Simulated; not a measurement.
Molecular dynamics of Li₉Ta₂O₁₀

Input file:

```yaml
accuracy: low
crystal:
  lattice:
    - [-9.771343, 0.0, 0.0]
    - [0.0, -4.035533, 0.0]
    - [-1.870757, 0.0, 5.537468]
  atoms:
    - { symbol: Li, position: [0.2137634, 0.5, 0.6544611] }
    - { symbol: Li, position: [0.1910152, 0.5, 0.139129] }
    - { symbol: Li, position: [0.5, 0.5, 0.5] }
    - { symbol: Li, position: [0.8089848, 0.5, 0.860871] }
    - { symbol: Li, position: [0.7862366, 0.5, 0.3455389] }
    - { symbol: Ta, position: [0.5, 0.5, 0.0] }
    - { symbol: O, position: [0.3532766, 0.5, 0.8265681] }
    - { symbol: O, position: [0.3425961, 0.5, 0.3188178] }
    - { symbol: O, position: [0.0, 0.5, 0.0] }
    - { symbol: O, position: [0.6574039, 0.5, 0.6811822] }
    - { symbol: O, position: [0.6467234, 0.5, 0.1734319] }
    - { symbol: Li, position: [0.6910153, 0.0, 0.139129] }
    - { symbol: Li, position: [0.0, 0.0, 0.5] }
    - { symbol: Li, position: [0.3089848, 0.0, 0.860871] }
    - { symbol: Li, position: [0.2862366, 0.0, 0.3455389] }
    - { symbol: Ta, position: [0.0, 0.0, 0.0] }
    - { symbol: O, position: [0.8532766, 0.0, 0.8265681] }
    - { symbol: O, position: [0.8425961, 0.0, 0.3188178] }
    - { symbol: O, position: [0.5, 0.0, 0.0] }
    - { symbol: O, position: [0.1574039, 0.0, 0.6811822] }
    - { symbol: O, position: [0.1467234, 0.0, 0.1734319] }
basis:
  ecutwfc: 420.0
kpoints:
  mp_grid: { grid: [1, 3, 2] }
hamiltonian:
  xc: pbe
scf:
  occupations: { method: fermi_dirac, width: 0.05 }
  lower_state_search: "off"
md:
  timestep: 1
  n_steps: 100
  ensemble: npt_langevin
  temperature: 500.0
  initial_velocities: maxwell_boltzmann
  seed: 19732
  friction: 0.02
  pressure: 1.0
  fix_cell: [shape]
```

Run as:

```bash
$ dft run input.yaml --threads 1 --pin off --max-ram 3072MiB --backend cpu --events-out ev --progress --plain --runs-dir out
```

It starts from an unrelaxed structure (largest force component 1.09 eV/Å).

Output, in part (step lines):

```
md step     0: t =     0.00 fs  T =   476.2 K  F+E_penalty+E_count = -27403.03183209 eV  E_kin = 1.292600 eV  conserved = -27400.60842756 eV  P_inst = -0.4801 GPa  V = 218.3566 Å³  selection 1  (14 SCF iters)
md step     1: t =     1.00 fs  T =   473.4 K  F+E_penalty+E_count = -27403.04109414 eV  E_kin = 1.285033 eV  conserved = -27400.60842933 eV  P_inst = -0.3617 GPa  V = 218.3622 Å³  selection 1  (14 SCF iters)
md step     2: t =     2.00 fs  T =   532.3 K  F+E_penalty+E_count = -27403.04131058 eV  E_kin = 1.444892 eV  conserved = -27400.60872683 eV  P_inst = -0.0878 GPa  V = 218.3914 Å³  selection 1  (14 SCF iters)
md step     3: t =     3.00 fs  T =   551.8 K  F+E_penalty+E_count = -27403.03110167 eV  E_kin = 1.497925 eV  conserved = -27400.60887879 eV  P_inst = 0.2187 GPa  V = 218.4153 Å³  selection 1  (14 SCF iters)
md step     4: t =     4.00 fs  T =   533.2 K  F+E_penalty+E_count = -27403.00782457 eV  E_kin = 1.447457 eV  conserved = -27400.60883642 eV  P_inst = 0.5615 GPa  V = 218.3712 Å³  selection 1  (14 SCF iters)
md step     5: t =     5.00 fs  T =   489.9 K  F+E_penalty+E_count = -27402.97051870 eV  E_kin = 1.329717 eV  conserved = -27400.60883502 eV  P_inst = 0.9587 GPa  V = 218.2540 Å³  selection 1  (9 SCF iters)
md step     6: t =     6.00 fs  T =   460.7 K  F+E_penalty+E_count = -27402.92063764 eV  E_kin = 1.250499 eV  conserved = -27400.60872499 eV  P_inst = 1.4294 GPa  V = 218.1007 Å³  selection 1  (9 SCF iters)
md step     7: t =     7.00 fs  T =   452.0 K  F+E_penalty+E_count = -27402.86116559 eV  E_kin = 1.226964 eV  conserved = -27400.60853960 eV  P_inst = 1.9159 GPa  V = 217.9460 Å³  selection 1  (10 SCF iters)
[... lines left out ...]
```

The steps, from the saved trajectory:

```tsv
time (fs)	T (K)	potential energy less start (eV)	conserved less start (meV/atom)	P (GPa)	volume (Å³)
0.0	476	0.000	0.00	-0.5	218.4
3.0	552	0.001	-0.02	0.2	218.4
6.0	461	0.111	-0.01	1.4	218.1
9.0	413	0.297	0.01	2.9	217.6
12.0	376	0.508	0.03	4.5	216.8
15.0	368	0.689	0.04	5.9	216.0
18.0	334	0.748	0.03	6.2	216.0
21.0	279	0.755	0.03	6.0	216.3
24.0	350	0.764	0.01	5.4	216.9
27.0	334	0.769	0.02	4.2	218.1
30.0	384	0.786	0.00	2.6	219.9
33.0	368	0.821	0.02	0.9	221.6
36.0	442	0.836	0.02	-0.4	223.1
39.0	448	0.851	0.03	-1.3	224.0
42.0	530	0.797	0.02	-1.4	224.3
45.0	575	0.759	0.01	-1.3	224.3
48.0	643	0.757	0.00	-0.6	223.7
51.0	617	0.802	-0.01	0.4	222.9
54.0	614	0.886	-0.01	1.4	222.1
57.0	574	1.010	-0.01	2.2	221.5
60.0	497	1.177	0.01	2.8	221.2
63.0	374	1.299	0.04	2.9	220.9
66.0	354	1.320	0.05	2.4	221.3
69.0	376	1.261	0.04	1.8	222.0
72.0	519	1.165	0.01	1.0	222.7
75.0	536	1.076	0.01	0.3	223.5
78.0	536	1.004	0.02	-0.2	224.4
81.0	554	0.945	0.01	-0.4	225.3
84.0	691	0.927	-0.01	-0.3	226.1
87.0	689	0.932	-0.01	-0.3	226.7
90.0	663	0.967	0.00	0.0	227.1
93.0	587	1.006	0.02	0.1	227.5
96.0	593	1.018	0.02	0.1	227.9
99.0	621	0.991	0.02	-0.1	228.2
```

All steps were run. The conserved energy stayed within 0.05 meV per atom of its start (net change 0.014 meV per atom), so the integration is sound. The mean temperature of the second half is 11 % above the set value. A run of 0.1 ps of so small a system gives no equilibrium averages. Limits of this set-up: coarse k mesh, odd electron count without spin, low accuracy level. The cell's volume went from 218 to 228 Å³.

Mean squared displacements from the first frame to the last, about the centre of mass, the cell's change included: Li 0.05 Å², Ta 0.03 Å², O 0.05 Å².

Last frame:

```xyz
21
Lattice="-9.9177 0.0000 0.0000 0.0000 -4.0960 0.0000 -1.8988 0.0000 5.6204" Properties=species:S:1:pos:R:3
Li -3.681 -2.240 3.695
Li -2.425 -2.264 0.948
Li -6.106 -2.090 2.682
Li -9.466 -2.107 4.601
Li -8.390 -2.025 2.033
Ta -5.133 -2.364 0.022
O -5.153 -2.149 4.859
O -4.379 -2.055 1.871
O -0.171 -2.012 0.152
O -7.681 -2.060 3.856
O -6.893 -2.117 0.837
Li -7.333 0.005 0.832
Li -1.441 -0.148 2.981
Li -4.756 -0.295 5.000
Li -3.587 -0.171 1.895
Ta -0.149 -0.028 0.080
O -10.406 0.143 4.630
O -9.001 -0.161 1.795
O -5.173 -0.218 0.099
O -3.116 -0.194 3.930
O -1.896 -0.092 1.060
```

The run took 6.9 min on 1 thread of Intel(R) Xeon(R) Platinum 8488C (Sapphire Rapids), on a shared host, peak memory 0.57 GiB.
